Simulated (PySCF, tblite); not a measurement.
**C₇H₁₁N₂+, a complex of two parts: infrared bands, interaction energy and NMR shifts**

What infrared bands, interaction energy and NMR shifts should one expect for `c1ccccc1` with `NC=[NH2+]`?

Programs: tblite 0.8.0 and PySCF 2.14.0. All values are calculated, for the isolated system unless a continuum is named. Atoms count from 0, parts from 1.

## (1) Starting point

20 atoms, charge 1, multiplicity 1; geometry: rigid parts in contact. Parts: 1 = atoms 0–11, `c1ccccc1`, charge 0; 2 = atoms 12–19, `NC=[NH2+]`, charge 1.

## (2) Bringing the parts together with GFN2-xTB

Job settings and geometry (Å):

```
{"job": {"kind": "dock", "xc": "GFN2-xTB", "basis": "xTB"}, "charge": 1, "multiplicity": 1, "parts": [{"atoms": "0-11", "charge": 0, "multiplicity": 1}, {"atoms": "12-19", "charge": 1, "multiplicity": 1}]}
C      1.351977     0.298348    -0.020097
C      0.417361     1.319938    -0.026196
C     -0.934534     1.021557    -0.005551
C     -1.351832    -0.298399     0.019373
C     -0.417248    -1.319943     0.025220
C      0.934686    -1.021637     0.006234
H      2.406908     0.531380    -0.035954
H      0.742859     2.350051    -0.046427
H     -1.663960     1.818629    -0.008712
H     -2.406808    -0.531117     0.035092
H     -0.743256    -2.349844     0.044633
H      1.663848    -1.818962     0.012384
N     -1.439273    -1.551366     3.374011
C     -1.606263    -0.302461     3.704105
N     -2.160093     0.594882     2.939493
H     -1.738915    -1.910693     2.474589
H     -1.001734    -2.208391     4.005433
H     -1.259492     0.012190     4.684866
H     -2.267227     1.552638     3.244418
H     -2.505760     0.367700     2.013842
```

Level: GFN2-xTB search for minima from random contacts, gas phase.

Command:

```sh
> OMP_NUM_THREADS=1 python cluster_run.py task.json out
```

This one command runs all jobs of the session in turn.

The log of the run:

```text
step      E/eV     max force
  0    -707.12544    0.251
  1    -707.12796    0.185
  2    -707.13129    0.192
  3    -707.13529    0.164
  4    -707.13756    0.125
  5    -707.13936    0.091
  6    -707.14041    0.086
  7    -707.14150    0.081
  8    -707.14259    0.079
  9    -707.14358    0.097
 10    -707.14467    0.108
 11    -707.14626    0.103
 12    -707.14843    0.104
 13    -707.15086    0.119
 14    -707.15367    0.145
 15    -707.15752    0.179
 16    -707.16383    0.245
 17    -707.17381    0.306
 18    -707.18353    0.297
 19    -707.19286    0.207
 20    -707.20212    0.233
 21    -707.20015    0.524
 22    -707.21546    0.309
 23    -707.22279    0.188
 24    -707.23581    0.208
 25    -707.24230    0.260
 26    -707.25051    0.251
 27    -707.26317    0.309
 28    -707.27053    0.290
 29    -707.27895    0.329
 30    -707.29033    0.316
 31    -707.29785    0.449
 32    -707.30530    0.235
 33    -707.30811    0.130
 34    -707.30951    0.114
 35    -707.31059    0.081
 36    -707.31164    0.076
 37    -707.31254    0.082
 38    -707.31322    0.088
 39    -707.31390    0.085
 40    -707.31460    0.084
 41    -707.31536    0.071
 42    -707.31607    0.063
 43    -707.31672    0.056
 44    -707.31730    0.065
 45    -707.31784    0.063
 46    -707.31835    0.075
 47    -707.31883    0.072
 48    -707.31930    0.053
 49    -707.31979    0.071
 50    -707.32038    0.065
 51    -707.32111    0.079
 52    -707.32185    0.080
 53    -707.32266    0.087
 54    -707.32363    0.083
 55    -707.32479    0.071
 56    -707.32580    0.063
 57    -707.32646    0.048
 58    -707.32689    0.050
 59    -707.32730    0.054
 60    -707.32773    0.046
 61    -707.32818    0.054
 62    -707.32857    0.045
 63    -707.32891    0.039
 64    -707.32918    0.042
 65    -707.32943    0.042
 66    -707.32969    0.038
 67    -707.33001    0.041
 68    -707.33039    0.051
 69    -707.33075    0.046
 70    -707.33100    0.028
 71    -707.33116    0.031
 72    -707.33132    0.031
 73    -707.33155    0.042
 74    -707.33187    0.054
 75    -707.33225    0.039
 76    -707.33256    0.041
 77    -707.33281    0.037
 78    -707.33312    0.039
 79    -707.33354    0.043
 80    -707.33402    0.048
 81    -707.33445    0.058
 82    -707.33481    0.051
 83    -707.33515    0.047
 84    -707.33552    0.047
 85    -707.33592    0.049
 86    -707.33632    0.052
 87    -707.33674    0.041
 88    -707.33713    0.041
 89    -707.33746    0.041
 90    -707.33772    0.036
 91    -707.33797    0.036
 92    -707.33829    0.048
 93    -707.33866    0.050
 94    -707.33899    0.040
 95    -707.33927    0.043
 96    -707.33957    0.044
 97    -707.33998    0.062
 98    -707.34059    0.082
 99    -707.34126    0.071
100    -707.34167    0.038
101    -707.34184    0.026
102    -707.34194    0.027
103    -707.34201    0.017
104    -707.34206    0.017
105    -707.34210    0.016
106    -707.34213    0.014

distinct minima (kcal/mol above the lowest): 0.00 2.41 2.73
binding energy -10.691 kcal/mol
```

Relaxation path:

| step | energy from step 0 (eV) | largest force (eV/Å) |
| --- | --- | --- |
| 0 | 0.0000 | 0.2509 |
| 4 | -0.0121 | 0.1257 |
| 8 | -0.0172 | 0.0795 |
| 12 | -0.0230 | 0.1040 |
| 16 | -0.0384 | 0.2446 |
| 20 | -0.0767 | 0.2335 |
| 24 | -0.1104 | 0.2080 |
| 28 | -0.1451 | 0.2894 |
| 32 | -0.1799 | 0.2355 |
| 36 | -0.1862 | 0.0758 |
| 40 | -0.1892 | 0.0835 |
| 44 | -0.1919 | 0.0653 |
| 48 | -0.1939 | 0.0533 |
| 52 | -0.1964 | 0.0796 |
| 56 | -0.2004 | 0.0630 |
| 60 | -0.2023 | 0.0462 |
| 64 | -0.2037 | 0.0421 |
| 68 | -0.2049 | 0.0508 |
| 72 | -0.2059 | 0.0308 |
| 76 | -0.2071 | 0.0410 |
| 80 | -0.2086 | 0.0476 |
| 84 | -0.2101 | 0.0469 |
| 88 | -0.2117 | 0.0413 |
| 92 | -0.2129 | 0.0472 |
| 96 | -0.2141 | 0.0441 |
| 100 | -0.2162 | 0.0383 |
| 104 | -0.2166 | 0.0168 |
| 106 | -0.2167 | 0.0137 |

Close pairs (by a distance rule), those that changed most:

| bond | before (Å) | after (Å) | change (Å) |
| --- | --- | --- | --- |
| N14–H19 | 1.014 | 1.032 | +0.018 |
| N12–H15 | 1.014 | 1.030 | +0.016 |
| C1–C2 | 1.385 | 1.392 | +0.007 |
| C4–C5 | 1.385 | 1.392 | +0.007 |
| C2–C3 | 1.385 | 1.390 | +0.006 |
| C3–C4 | 1.385 | 1.389 | +0.005 |
| C0–H6 | 1.080 | 1.078 | -0.002 |
| C0–C5 | 1.385 | 1.387 | +0.002 |

Contacts between the parts in the structure taken on (a selection, picked against the atoms' radii; other short pairs can be missing):

| atoms | distance (Å) | kind (by distance and angle) | angle (°) |
| --- | --- | --- | --- |
| C2···H19 | 2.01 | inside the van der Waals sum | – |

Minima and a leading contact of each: 0.00 kcal/mol, C2···H19 2.01 Å (inside the van der Waals sum); 2.41 kcal/mol, C2···H18 1.88 Å (inside the van der Waals sum); 2.73 kcal/mol, C4···H18 1.88 Å (inside the van der Waals sum).

## (3) Infrared spectrum: GFN2-xTB

Job settings and geometry (Å):

```
{"job": {"kind": "ir", "xc": "GFN2-xTB", "basis": "xTB"}, "charge": 1, "multiplicity": 1, "parts": [{"atoms": "0-11", "charge": 0, "multiplicity": 1}, {"atoms": "12-19", "charge": 1, "multiplicity": 1}]}
C      1.096345     0.193014     0.354505
C      0.159255     1.203242     0.206367
C     -1.174231     0.887174    -0.035740
C     -1.564531    -0.442261    -0.148574
C     -0.625719    -1.453795     0.011243
C      0.705857    -1.134173     0.258518
H      2.133562     0.439125     0.516782
H      0.467573     2.236240     0.253716
H     -1.894179     1.674507    -0.206830
H     -2.590288    -0.687707    -0.377062
H     -0.920253    -2.485306    -0.115858
H      1.440317    -1.920151     0.347198
N     -1.020886    -1.336087     3.074289
C     -1.503493    -0.250993     3.610217
N     -1.703990     0.856133     2.954696
H     -0.773412    -1.380651     2.075776
H     -0.886419    -2.169857     3.627282
H     -1.753773    -0.272868     4.667801
H     -2.082063     1.669145     3.418002
H     -1.488429     0.929768     1.948428
```

Level: GFN2-xTB harmonic vibrations, gas phase.

The log of the run:

```text
mode    cm-1     km/mol
  1      16.8      0.07
  2      46.0      0.91
  3      74.0      1.05
  4     143.2      6.73
  5     149.7      1.76
  6     159.9     41.40
  7     364.0      0.32
  8     366.2      1.42
  9     519.3     17.03
 10     550.7      0.02
 11     578.1      0.03
 12     578.3      0.16
 13     647.7     10.32
 14     652.5     29.60
 15     692.0    180.09
 16     702.0    136.44
 17     706.5    103.13
 18     885.5      0.67
 19     894.0      0.70
 20     933.9      1.51
 21     937.1      0.19
 22     941.0      0.90
 23     957.7      0.04
 24     969.8      1.01
 25     998.8     46.80
 26    1055.6      3.08
 27    1079.3      0.85
 28    1083.1     21.92
 29    1083.8      9.53
 30    1171.5      0.09
 31    1189.9      0.09
 32    1191.5      0.02
 33    1286.8     14.88
 34    1292.6      0.00
 35    1306.9      1.23
 36    1337.7      0.94
 37    1391.6     32.34
 38    1442.6      1.39
 39    1446.1      0.70
 40    1469.3     14.77
 41    1578.3      0.28
 42    1583.8      0.30
 43    1703.9    410.34
 44    3003.4    132.07
 45    3024.3     16.79
 46    3083.5    136.55
 47    3087.0    234.27
 48    3089.3   1023.41
 49    3097.8     11.15
 50    3102.7     25.95
 51    3104.9     35.29
 52    3115.0     13.30
 53    3455.1    204.75
 54    3463.7     50.00
```

The strongest bands and the atoms that carry them:

| cm⁻¹ | km/mol | atoms |
| --- | --- | --- |
| 692 | 180.1 | H15 62 %, N12 14 % |
| 1704 | 410.3 | C13 63 %, N14 17 %, N12 16 % |
| 3084 | 136.6 | H8 59 %, H9 11 % |
| 3087 | 234.3 | H10 45 %, H8 21 % |
| 3089 | 1023.4 | H15 49 %, H10 20 %, H19 17 % |
| 3455 | 204.8 | H16 60 %, H18 33 % |

Strongest bands of the parts alone (cm⁻¹, km/mol): part 1: 693 (33), 3084 (128), 3084 (128); part 2: 682 (530), 1707 (537), 3446 (161).

On forming the cluster at 298.15 K and 1 atm (harmonic, kcal/mol): zero-point energy +0.07, all enthalpy terms beyond the electronic energy +0.46, −TΔS +8.48.

## (4) Interaction energy: PBE0-D3(BJ)/def2-SVP

The job, as its differences from that of step 3:

```diff
@@ -1,2 +1,2 @@
-{"job": {"kind": "ir", "xc": "GFN2-xTB", "basis": "xTB"}, "charge": 1, "multiplicity": 1, "parts": [{"atoms": "0-11", "charge": 0, "multiplicity": 1}, {"atoms": "12-19", "charge": 1, "multiplicity": 1}]}
+{"job": {"kind": "inter", "xc": "PBE0", "basis": "def2-SVP", "disp": "d3bj", "pairs": false}, "charge": 1, "multiplicity": 1, "parts": [{"atoms": "0-11", "charge": 0, "multiplicity": 1}, {"atoms": "12-19", "charge": 1, "multiplicity": 1}]}
 C      1.096345     0.193014     0.354505
```

Level: PBE0-D3(BJ)/def2-SVP interaction energy, counterpoise and uncorrected, gas phase.

The log of the run:

```text
part 1, own basis, geometry of the cluster
coarse grid: 10240 points
cycle   1  E = -231.7379861686  dE =  9.172e-01  |g| = 2.990e-01  |ddm| = 4.320e+00
cycle   2  E = -231.7409978539  dE = -3.012e-03  |g| = 2.985e-01  |ddm| = 8.526e-01
cycle   3  E = -231.7653551795  dE = -2.436e-02  |g| = 1.544e-02  |ddm| = 3.602e-01
cycle   4  E = -231.7654010088  dE = -4.583e-05  |g| = 5.382e-03  |ddm| = 3.343e-02
cycle   5  E = -231.7654046298  dE = -3.621e-06  |g| = 3.790e-03  |ddm| = 9.870e-03
cycle   6  E = -231.7654089094  dE = -4.280e-06  |g| = 1.248e-04  |ddm| = 4.323e-03
final grid: 99480 points
cycle   7  E = -231.8008233156  dE = -2.118e-05  |g| = 6.296e-03  |ddm| = 3.397e-02
cycle   8  E = -231.8008232827  dE =  3.296e-08  |g| = 6.479e-03  |ddm| = 1.513e-02
cycle   9  E = -231.8008347061  dE = -1.142e-05  |g| = 2.399e-04  |ddm| = 7.542e-03
cycle  10  E = -231.8008347174  dE = -1.133e-08  |g| = 9.364e-05  |ddm| = 3.976e-04
cycle  11  E = -231.8008347194  dE = -2.001e-09  |g| = 3.983e-05  |ddm| = 1.417e-04
cycle  12  E = -231.8008347198  dE = -4.253e-10  |g| = 1.151e-05  |ddm| = 5.209e-05
converged SCF energy = -231.8008347198

part 2, own basis, geometry of the cluster
coarse grid: 6312 points
cycle   1  E = -150.0816964259  dE =  6.412e-01  |g| = 2.348e-01  |ddm| = 2.677e+00
cycle   2  E = -150.0810670916  dE =  6.293e-04  |g| = 2.589e-01  |ddm| = 3.562e-01
cycle   3  E = -150.0947624629  dE = -1.370e-02  |g| = 3.330e-02  |ddm| = 1.895e-01
cycle   4  E = -150.0950045197  dE = -2.421e-04  |g| = 3.616e-03  |ddm| = 2.674e-02
cycle   5  E = -150.0950075947  dE = -3.075e-06  |g| = 8.591e-04  |ddm| = 3.913e-03
final grid: 60056 points
cycle   6  E = -150.1051550600  dE = -1.597e-05  |g| = 7.002e-03  |ddm| = 1.428e-02
cycle   7  E = -150.1051533842  dE =  1.676e-06  |g| = 7.756e-03  |ddm| = 1.014e-02
cycle   8  E = -150.1051659229  dE = -1.254e-05  |g| = 7.184e-04  |ddm| = 5.202e-03
cycle   9  E = -150.1051660421  dE = -1.192e-07  |g| = 1.497e-04  |ddm| = 6.298e-04
cycle  10  E = -150.1051660455  dE = -3.449e-09  |g| = 7.940e-05  |ddm| = 1.379e-04
cycle  11  E = -150.1051660469  dE = -1.365e-09  |g| = 9.753e-06  |ddm| = 6.154e-05
cycle  12  E = -150.1051660469  dE = -2.206e-11  |g| = 7.431e-07  |ddm| = 7.608e-06
converged SCF energy = -150.1051660469

part 1, own basis, relaxed alone
coarse grid: 10240 points
cycle   1  E = -231.7375474563  dE =  9.518e-01  |g| = 3.051e-01  |ddm| = 4.361e+00
cycle   2  E = -231.7402843931  dE = -2.737e-03  |g| = 3.066e-01  |ddm| = 8.766e-01
cycle   3  E = -231.7659369887  dE = -2.565e-02  |g| = 1.535e-02  |ddm| = 3.695e-01
cycle   4  E = -231.7659852049  dE = -4.822e-05  |g| = 4.035e-03  |ddm| = 3.359e-02
cycle   5  E = -231.7659892868  dE = -4.082e-06  |g| = 1.731e-04  |ddm| = 5.801e-03
final grid: 99480 points
cycle   6  E = -231.8008815587  dE = -2.089e-05  |g| = 6.203e-03  |ddm| = 3.847e-02
cycle   7  E = -231.8008813861  dE =  1.727e-07  |g| = 6.427e-03  |ddm| = 1.525e-02
cycle   8  E = -231.8008925990  dE = -1.121e-05  |g| = 2.640e-04  |ddm| = 7.485e-03
cycle   9  E = -231.8008926096  dE = -1.065e-08  |g| = 1.575e-04  |ddm| = 4.779e-04
cycle  10  E = -231.8008926166  dE = -6.974e-09  |g| = 3.252e-05  |ddm| = 2.102e-04
cycle  11  E = -231.8008926169  dE = -2.750e-10  |g| = 1.098e-05  |ddm| = 4.458e-05
converged SCF energy = -231.8008926169

part 2, own basis, relaxed alone
coarse grid: 6312 points
cycle   1  E = -150.0817963778  dE =  6.581e-01  |g| = 2.384e-01  |ddm| = 2.684e+00
cycle   2  E = -150.0806816096  dE =  1.115e-03  |g| = 2.657e-01  |ddm| = 3.617e-01
cycle   3  E = -150.0951404942  dE = -1.446e-02  |g| = 3.215e-02  |ddm| = 1.935e-01
cycle   4  E = -150.0953667852  dE = -2.263e-04  |g| = 3.379e-03  |ddm| = 2.584e-02
cycle   5  E = -150.0953694947  dE = -2.709e-06  |g| = 7.577e-04  |ddm| = 3.690e-03
final grid: 60056 points
cycle   6  E = -150.1055884034  dE = -1.538e-05  |g| = 6.946e-03  |ddm| = 1.400e-02
cycle   7  E = -150.1055870100  dE =  1.393e-06  |g| = 7.616e-03  |ddm| = 9.981e-03
cycle   8  E = -150.1055990552  dE = -1.205e-05  |g| = 6.575e-04  |ddm| = 5.082e-03
cycle   9  E = -150.1055991569  dE = -1.018e-07  |g| = 1.230e-04  |ddm| = 5.745e-04
cycle  10  E = -150.1055991600  dE = -3.083e-09  |g| = 1.831e-05  |ddm| = 8.648e-05
cycle  11  E = -150.1055991600  dE = -2.669e-11  |g| = 1.450e-05  |ddm| = 2.196e-05
converged SCF energy = -150.1055991600

cluster
final grid: 159536 points
cycle   1  E = -381.9215129643  dE = -2.239e-02  |g| = 1.410e-01  |ddm| = 1.516e+00
cycle   2  E = -381.9204203682  dE =  1.093e-03  |g| = 1.518e-01  |ddm| = 4.571e-01
cycle   3  E = -381.9262745397  dE = -5.854e-03  |g| = 4.124e-02  |ddm| = 2.386e-01
cycle   4  E = -381.9267587086  dE = -4.842e-04  |g| = 4.053e-03  |ddm| = 5.372e-02
cycle   5  E = -381.9267620655  dE = -3.357e-06  |g| = 2.127e-03  |ddm| = 6.912e-03
cycle   6  E = -381.9267632038  dE = -1.138e-06  |g| = 4.523e-04  |ddm| = 2.936e-03
cycle   7  E = -381.9267632460  dE = -4.220e-08  |g| = 1.720e-04  |ddm| = 5.931e-04
cycle   8  E = -381.9267632528  dE = -6.785e-09  |g| = 4.547e-05  |ddm| = 1.993e-04
cycle   9  E = -381.9267632533  dE = -4.750e-10  |g| = 1.816e-05  |ddm| = 6.731e-05
converged SCF energy = -381.9267632533

part 1 in the basis of the cluster
final grid: 159536 points
cycle   1  E = -231.8022222315  dE = -1.377e-03  |g| = 2.792e-03  |ddm| = 2.838e-01
cycle   2  E = -231.8022267620  dE = -4.530e-06  |g| = 7.048e-04  |ddm| = 1.196e-02
cycle   3  E = -231.8022268239  dE = -6.195e-08  |g| = 6.295e-04  |ddm| = 1.564e-03
cycle   4  E = -231.8022269276  dE = -1.037e-07  |g| = 1.598e-04  |ddm| = 8.544e-04
cycle   5  E = -231.8022269342  dE = -6.594e-09  |g| = 5.577e-05  |ddm| = 2.429e-04
cycle   6  E = -231.8022269351  dE = -8.741e-10  |g| = 6.454e-06  |ddm| = 7.212e-05
converged SCF energy = -231.8022269351

part 2 in the basis of the cluster
final grid: 159536 points
cycle   1  E = -150.1062317701  dE = -1.066e-03  |g| = 2.876e-03  |ddm| = 5.417e-01
cycle   2  E = -150.1062353294  dE = -3.559e-06  |g| = 1.096e-03  |ddm| = 2.572e-02
cycle   3  E = -150.1062355330  dE = -2.036e-07  |g| = 6.166e-04  |ddm| = 1.978e-03
cycle   4  E = -150.1062356177  dE = -8.472e-08  |g| = 9.025e-05  |ddm| = 6.345e-04
cycle   5  E = -150.1062356194  dE = -1.647e-09  |g| = 2.589e-05  |ddm| = 8.268e-05
cycle   6  E = -150.1062356195  dE = -1.461e-10  |g| = 3.858e-06  |ddm| = 2.092e-05
converged SCF energy = -150.1062356195

Interaction energy (kcal/mol)
  counterpoise      -15.113
  uncorrected       -16.652
  dispersion part    -3.629
  deformation         0.312
  binding           -14.801

Decomposition of the uncorrected value (kcal/mol)
  electrostatic     -14.630
  Pauli              18.949
  orbital           -17.342
  dispersion         -3.629

Charge of each part in the cluster: 0.082 0.918
```

It took 41 s on 1 thread of Intel Xeon 6975P-C, shared host; peak memory 0.62 GiB.

Contacts at this geometry (a selection, picked against the atoms' radii; other short pairs can be missing):

| atoms | distance (Å) | kind (by distance and angle) | angle (°) |
| --- | --- | --- | --- |
| C2···H19 | 2.01 | inside the van der Waals sum | – |

The decomposition goes in steps from the parts' own densities: electrostatics between them unchanged, then the rise on making their orbitals orthogonal (called Pauli here; it holds the exchange-correlation between the parts too, so it can be small or negative at long range), then orbital relaxation, then the dispersion term. Charges of the parts share the cluster's density out in proportion to the parts' own densities.

The SCF energies in the log hold no dispersion term; the tabulated energies do.

The parts:

| part | SMILES | deformation (kcal/mol) | HOMO alone (eV) | charge in the cluster (e) |
| --- | --- | --- | --- | --- |
| 1 | c1ccccc1 | 0.04 | -7.29 | 0.082 |
| 2 | NC=[NH2+] | 0.27 | -14.35 | 0.918 |

0.32 electrons are displaced on forming the cluster; the change lies nearest to 5 C atoms about 7 % each; 4 H atoms about 5 % each.

[end of part 1 of 4]
